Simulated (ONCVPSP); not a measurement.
# Pseudopotential generation for O: ONCV, LDA (Perdew-Wang 92)

Aim: build the potential from the settings below, then test how well it stands in for the atom: other configurations, scattering, ghost states and the plane-wave cutoff that it needs.

Method: ONCVPSP 4.0.1.1 (patched build), LDA (Perdew-Wang 92), scalar-relativistic.

### Step 1. Starting point

Typed settings, in words:

```json
{
  "element": "oxygen (O, Z = 8)",
  "type": "optimised norm-conserving Vanderbilt (ONCV)",
  "frozen core": "[He]",
  "valence charge": "6",
  "reference configuration": "2s2 2p4",
  "partial waves": "2s: rc 0.80 bohr, ncon 4, nbas 7, qcut 8.7 1/bohr, 1 projector; 2p: rc 1.25 bohr, ncon 3, nbas 7, qcut 11.2 1/bohr, 3 projectors, debl 2 Ha; d scattering state at 0.26 Ha: rc 1.00 bohr, ncon 4, nbas 9, qcut 9.1 1/bohr, 2 projectors, debl 1.8 Ha",
  "local potential": "polynomial inside 0.75 bohr (lpopt 5, dvloc0 0 Ha)",
  "core correction": "polynomial model core, fcfact 0.35"
}
```

The outer shells as boxes (Hund's rule for the drawing; the calculation is spin-unpolarised):

```
[He] core
2s [↑↓]
2p [↑↓][↑ ][↑ ]
```

The nodes and maxima of the atom's own shells, from an earlier all-electron run, set the scale for the radii.

All-electron outer shells of the reference configuration (LDA (PZ), scalar-relativistic, ld1.x):

```csv
shell,level (eV),outermost node (bohr),outermost maximum (bohr)
1s,-510.89,–,0.13
2s,-23.75,0.28,0.88
2p,-9.20,–,0.82
```

### Step 2. Generation

O.dat reads:

```
# ATOM AND REFERENCE CONFIGURATION
# atsym  z   nc   nv     iexc    psfile
  O 8.00    1    2  -001012      upf
#
#   n    l    f
    1    0    2.00
    2    0    2.00
    2    1    4.00
#
# PSEUDOPOTENTIAL AND OPTIMIZATION
# lmax
    2
#
#   l,   rc,      ep,       ncon, nbas, qcut
    0    0.80    0.00    4    7    8.70
    1    1.25    0.00    3    7   11.20
    2    1.00    0.26    4    9    9.10
#
# LOCAL POTENTIAL
# lloc, lpopt,  rc(5),   dvloc0
    4    5    0.75    0.00
#
# VANDERBILT-KLEINMAN-BYLANDER PROJECTORs
# l, nproj, debl
    0    1    2.70
    1    3    2.00
    2    2    1.80
#
# MODEL CORE CHARGE
# icmod, fcfact, rcfact
    1    0.35    0.00
#
# LOG DERIVATIVE ANALYSIS
# epsh1, epsh2, depsh
   -2.00    5.00    0.02
#
# OUTPUT GRID
# rlmax, drl
    6.00    0.01
#
# TEST CONFIGURATIONS
# ncnf
    4
# nvcnf
#   n    l    f
    2
    2    0    2.00
    2    1    3.00
#
    2
    2    0    2.00
    2    1    2.00
#
    2
    2    0    2.00
    2    1    1.00
#
    2
    2    0    0.00
    2    1    6.00
#
```

Started as:

```console
oncvpsp.x < O.dat > O.out
```

What the program wrote to O.out (without the consistency checks and plot data):

```text
ONCVPSP  (Optimized Norm-Conservinng Vanderbilt PSeudopotential)
scalar-relativistic version 4.0.1.1, modified

#   n    l    f        energy (Ha)
    1    0    2.00    -1.8774045E+01
    2    0    2.00    -8.7292515E-01
    2    1    4.00    -3.3800406E-01

Reference configufation results
  iterations    24
  all-electron total energy (Ha)   -7.45263262D+01

Begin loop to  construct optimized pseudo wave functions
and semi-local pseudopoentials for all angular momenta

Calculating optimized projector #   1

 for l=   0

    Fraction of norm inside rc  0.273480
    Optimizing pswf for qcut=   8.70 a_B^-1,  ecut=  37.88 Ha
    Residual kinetic energy error=  1.54D-03 Ha

    Energy error per electron        Cutoff
         Ha          eV             Ha
         0.01000     0.27211       27.29
         0.00100     0.02721       40.98
         0.00010     0.00272      152.19
         0.00001     0.00027      189.06

   Wellstate for l =  1  n =  4
     eigenvalue =   1.6620
     asymptotic potential =   2.1620
     half-point radius =  3.8411

   Wellstate for l =  1  n =  4
     eigenvalue =   3.6620
     asymptotic potential =   4.1620
     half-point radius =  2.5062

Calculating optimized projector #   1

 for l=   1

    Fraction of norm inside rc  0.585702
    Optimizing pswf for qcut=  11.21 a_B^-1,  ecut=  62.88 Ha
    Residual kinetic energy error=  2.32D-07 Ha

    Energy error per electron        Cutoff
         Ha          eV             Ha
         0.01000     0.27211       30.08
         0.00100     0.02721       39.89
         0.00010     0.00272       47.73
         0.00001     0.00027       53.99

Calculating optimized projector #   2

 for l=   1

    Fraction of norm inside rc  0.078718
    Optimizing pswf for qcut=  11.21 a_B^-1,  ecut=  62.88 Ha
    Residual kinetic energy error=  4.47D-07 Ha

    Energy error per electron        Cutoff
         Ha          eV             Ha
         0.01000     0.27211       28.08
         0.00100     0.02721       39.23
         0.00010     0.00272       48.16
         0.00001     0.00027       55.23

Calculating optimized projector #   3

 for l=   1

    Fraction of norm inside rc  0.109539
    Optimizing pswf for qcut=  11.21 a_B^-1,  ecut=  62.88 Ha
    Residual kinetic energy error=  3.63D-06 Ha

    Energy error per electron        Cutoff
         Ha          eV             Ha
         0.01000     0.27211       34.24
         0.00100     0.02721       45.18
         0.00010     0.00272       53.59
         0.00001     0.00027       60.19

   Wellstate for l =  2  n =  3
     eigenvalue =   0.2600
     asymptotic potential =   0.7600
     half-point radius =  8.9088

   Wellstate for l =  2  n =  4
     eigenvalue =   2.0600
     asymptotic potential =   2.5600
     half-point radius =  3.3499

Calculating optimized projector #   1

 for l=   2

    Fraction of norm inside rc  0.000543
    Optimizing pswf for qcut=   9.11 a_B^-1,  ecut=  41.46 Ha
    Residual kinetic energy error=  2.53D-07 Ha

    Energy error per electron        Cutoff
         Ha          eV             Ha
         0.01000     0.27211        0.92
         0.00100     0.02721        3.28
         0.00010     0.00272       10.55
         0.00001     0.00027       22.26

Calculating optimized projector #   2

 for l=   2

    Fraction of norm inside rc  0.040743
    Optimizing pswf for qcut=   9.11 a_B^-1,  ecut=  41.46 Ha
    Residual kinetic energy error=  3.88D-05 Ha

    Energy error per electron        Cutoff
         Ha          eV             Ha
         0.01000     0.27211       12.41
         0.00100     0.02721       24.65
         0.00010     0.00272       36.87
         0.00001     0.00027       49.48

Construct Vanderbilt / Kleinmman-Bylander projectors

B matrix Hermiticity error, ll=   1
   1   2   -8.7524E-05
   1   3   -1.8256E-04
   2   3   -6.3368E-05

  Orthonormal projector coefficients -4.8918E+00 -2.1380E+00 -4.0438E-01

B matrix Hermiticity error, ll=   2
   1   2    1.4846E-06

  Orthonormal projector coefficients -1.2441E+01 -9.1989E-01

Model core correction analysis
  based on d2Exc/dn_idn_j

d2excae - all-electron derivatives

   -4.049068D-02   -3.425008D-02
   -3.425143D-02   -3.210865D-02

d2excps - pseudofunction derivatives with no core correction

   -4.146608D-02   -3.748262D-02
   -3.748350D-02   -3.512275D-02

rms 2nd derivative error    2.780815E-03

Polynomial model core charge

d2excps - pseudofunction derivatives with core correction

   -4.002424D-02   -3.568745D-02
   -3.568854D-02   -3.281005D-02

rms 2nd derivative error    1.100096E-03

Pseudoatom total energy  -15.764528

Diagnostic tests using Vanderbilt-Kleinman-Bylander pseudopotentials
  1 or more projectors used as specified by nproj input data

   l    rcore       rmatch      e in        delta e   norm test  slope test

   0   0.8037126   0.8281151  -0.8729252  -0.0000184   0.9999995   0.9999142

   1   1.2512710   1.2892623  -0.3380041  -0.0000123   1.0000396   1.0000314
   1   1.2512710   1.2892623   1.6619959  -0.0000002   1.0001530   1.0001530
   1   1.2512710   1.2892623   3.6619959   0.0000360   1.0002037   1.0002037

   2   1.0028271   1.0332751   0.2600000   0.0000247   1.0000674   1.0000674
   2   1.0028271   1.0332751   2.0600000   0.0000592   1.0001014   1.0001014

 Testing for bound ghosts
   n   l    E NL Schr. Eq   E Basis Diag.   E Cutoff

   1   0       -0.872944       -0.786544    192.98

   2   1       -0.338016       -0.325646    192.75

 Testing for highly-localized positive-energy ghosts
       l    <radius>/rc     E Basis Diag.   E Cutoff

Test configuration 0

   n   l     f        eae           eps        diff
   1   0  2.0000  -18.77404474
   2   0  2.0000   -0.87292515   -0.87294358   -1.84D-05
   2   1  4.0000   -0.33800406   -0.33801640   -1.23D-05

    Total energies and differences
      AE_ref= -7.45263262D+01  AE_tst= -7.45263262D+01  dif=  0.00D+00
      PS_ref= -1.57645277D+01  PS_tst= -1.57645277D+01  dif= -1.07D-14
      PSP excitation error=  1.07D-14

Test configuration 1

   n   l     f        eae           eps        diff
   1   0  2.0000  -19.46682094
   2   0  2.0000   -1.44792827   -1.44792968   -1.41D-06
   2   1  3.0000   -0.90366975   -0.90255061    1.12D-03

    Total energies and differences
      AE_ref= -7.45263262D+01  AE_tst= -7.39168521D+01  dif=  6.09D-01
      PS_ref= -1.57645277D+01  PS_tst= -1.51554082D+01  dif=  6.09D-01
      PSP excitation error=  3.55D-04

Test configuration 2

   n   l     f        eae           eps        diff
   1   0  2.0000  -20.35414580
   2   0  2.0000   -2.13229951   -2.13074028    1.56D-03
   2   1  2.0000   -1.59331328   -1.58777794    5.54D-03

    Total energies and differences
      AE_ref= -7.45263262D+01  AE_tst= -7.26779270D+01  dif=  1.85D+00
      PS_ref= -1.57645277D+01  PS_tst= -1.39193768D+01  dif=  1.85D+00
      PSP excitation error=  3.25D-03

Test configuration 3

   n   l     f        eae           eps        diff
   1   0  2.0000  -21.42043782
   2   0  2.0000   -2.90719435   -2.90065229    6.54D-03
   2   1  1.0000   -2.39037665   -2.37404539    1.63D-02

    Total energies and differences
      AE_ref= -7.45263262D+01  AE_tst= -7.06945413D+01  dif=  3.83D+00
      PS_ref= -1.57645277D+01  PS_tst= -1.19461857D+01  dif=  3.82D+00
      PSP excitation error=  1.34D-02

Test configuration 4

   n   l     f        eae           eps        diff
   1   0  2.0000  -18.81777368
   2   1  6.0000   -0.36650064   -0.36714860   -6.48D-04

    Total energies and differences
      AE_ref= -7.45263262D+01  AE_tst= -7.34521217D+01  dif=  1.07D+00
      PS_ref= -1.57645277D+01  PS_tst= -1.46924987D+01  dif=  1.07D+00
      PSP excitation error=  2.18D-03
```

Run time: 5 s. Hardware: 1 thread of Neoverse-N1, shared host.

Partial waves on a coarse radial grid (AE all-electron, PS pseudo):

```csv
r (bohr),2p AE,2p PS,2s AE,2s PS
0.062,0.0461,0.0206,-0.3718,0.0506
0.125,0.1481,0.0808,-0.4095,0.1087
0.188,0.2689,0.1736,-0.2824,0.1773
0.250,0.3869,0.2863,-0.0909,0.2557
0.312,0.4944,0.4083,0.1158,0.3438
0.375,0.5887,0.5300,0.3145,0.4419
0.438,0.6665,0.6393,0.4885,0.5462
0.500,0.7272,0.7278,0.6307,0.6500
0.562,0.7735,0.7945,0.7437,0.7469
0.625,0.8070,0.8395,0.8303,0.8297
0.688,0.8289,0.8643,0.8916,0.8912
0.750,0.8406,0.8727,0.9304,0.9304
0.812,0.8443,0.8697,0.9515,0.9515
0.875,0.8412,0.8587,0.9578,0.9578
0.938,0.8325,0.8430,0.9520,0.9520
1.000,0.8197,0.8250,0.9367,0.9367
1.062,0.8035,0.8056,0.9143,0.9143
1.125,0.7843,0.7849,0.8860,0.8860
1.188,0.7632,0.7632,0.8536,0.8536
1.250,0.7410,0.7410,0.8190,0.8190
1.312,0.7178,0.7178,0.7826,0.7826
1.375,0.6936,0.6936,0.7447,0.7447
1.438,0.6691,0.6691,0.7064,0.7064
1.500,0.6449,0.6449,0.6689,0.6689
1.562,0.6208,0.6208,0.6320,0.6320
1.625,0.5965,0.5965,0.5954,0.5954
```

Densities times 4π (e/bohr³); a dash where the program caps the true core:

```csv
r (bohr),pseudo valence,true core,model core
0.062,1.77,–,75.56
0.188,5.188,–,59.99
0.312,9.278,30.94,25.37
0.438,11.63,4.902,4.902
0.562,11.53,0.8288,0.8288
0.688,9.67,0.1396,0.1396
0.812,7.335,0.02463,0.02463
0.938,5.291,0.004302,0.004302
1.062,3.785,0.0007864,0.0007864
1.188,2.684,0.0001416,0.0001416
1.312,1.909,2.644e-05,2.644e-05
1.438,1.349,4.913e-06,4.913e-06
1.562,0.9595,9.386e-07,9.386e-07
```

### Step 3. The configuration tests of the same run

Excitation and ionisation energies from 2s2 2p4, with the error of the potential.

| valence configuration | charge | ΔE all-electron (eV) | error AE − PS (meV) |
| --- | --- | --- | --- |
| 2s2 2p3 | +1 | 16.585 | +9.7 |
| 2s2 2p2 | +2 | 50.298 | +88 |
| 2s2 2p1 | +3 | 104.267 | +365 |
| 2s0 2p6 | 0 | 29.231 | +59 |

### Step 4. Logarithmic derivatives

Taken from the files of the generation run. The phase is arctan(r·R′/R) of the radial function R, unwrapped, with energies in Ha. A pole is an energy at which the radial function vanishes at the test radius. The pseudo phase is shifted by a multiple of π to meet the all-electron one at the reference energy. Levels narrower than the energy grid can be missing from the poles. The last column is the largest difference on the grid between −0.5 and +0.5 Ha.

| channel | radius (bohr) | reference (Ha) | poles AE | poles PS | window around the reference with phases within 0.05 rad (Ha) | largest difference near zero (rad) |
| --- | --- | --- | --- | --- | --- | --- |
| s | 0.81 | -0.87 | none | none | the whole range | 0.002 |
| p | 1.27 | -0.34 | 1.09 | 1.09 | the whole range | 0.000 |
| d | 1.01 | 0.26 | none | none | the whole range | 0.000 |

Phases (rad) along the scan:

```csv
E (Ha),s AE,s PS,p AE,p PS
-1.98,-0.298,-0.300,0.697,0.697
-1.62,-0.436,-0.437,0.453,0.453
-1.26,-0.564,-0.565,0.069,0.069
-0.90,-0.680,-0.680,-0.423,-0.423
-0.54,-0.784,-0.784,-0.849,-0.849
-0.18,-0.874,-0.875,-1.131,-1.131
0.18,-0.953,-0.955,-1.312,-1.312
0.54,-1.022,-1.025,-1.436,-1.436
0.90,-1.082,-1.086,-1.529,-1.529
1.26,-1.135,-1.140,-1.605,-1.605
1.62,-1.181,-1.187,-1.674,-1.674
1.98,-1.222,-1.230,-1.740,-1.740
2.34,-1.258,-1.268,-1.811,-1.811
2.70,-1.291,-1.302,-1.892,-1.892
3.06,-1.320,-1.333,-1.993,-1.993
3.42,-1.347,-1.362,-2.130,-2.130
3.78,-1.371,-1.388,-2.330,-2.330
4.14,-1.394,-1.413,-2.635,-2.635
4.50,-1.414,-1.436,-3.063,-3.063
4.86,-1.433,-1.458,-3.513,-3.513
```

### Step 5. Convergence and ghost test

Read off the output, the cutoffs (Ha) at which the residual kinetic energy of the hardest occupied pseudo-wave falls to 1 and 0.1 mHa per electron: 41 Ha and 152 Ha.

The program's own ghost test: no bound ghost flagged; no localised positive-energy state flagged.

Cutoff (Ha) at which the first wave of each channel reaches a given error (Ha per electron):

```csv
error,s,p,d
1.0e-02,27.3,30.1,0.9
3.2e-03,33.8,35.2,1.6
1.0e-03,41.0,39.9,3.3
3.2e-04,82.4,44.0,6.2
1.0e-04,152.2,47.7,10.5
3.2e-05,173.8,51.1,16.1
1.0e-05,189.1,54.0,22.3
```

### Step 6. Results

```
                                                quantity                  value
  cutoffs for 1 and 0.1 mHa per electron, occupied waves       41 Ha and 152 Ha
                                            bound ghosts             none found
                                          GHOST(+) flags     none at low energy
                            largest test error (AE − PS)  +365 meV, for 2s2 2p1
largest phase difference near zero energy, channels read              0.002 rad
 rms error of d²Exc/dn², without and with the model core      2.78 and 1.10 mHa
```

What this shows: The worst unpolarised test, 2s2 2p1, is off by 365 meV on 104.3 eV; by total energies transferability rates as poor. That test lies far up in energy; among those under 40 eV, nearer to bonding, the largest error is 59 meV. It counts as hard, with 41 Ha needed at the looser tolerance. The tighter tolerance needs 152 Ha, and converged work needs a cutoff nearer that. The program's ghost test flags no bound state. Near zero energy the phases of the channels with partial waves agree within 0.002 rad.
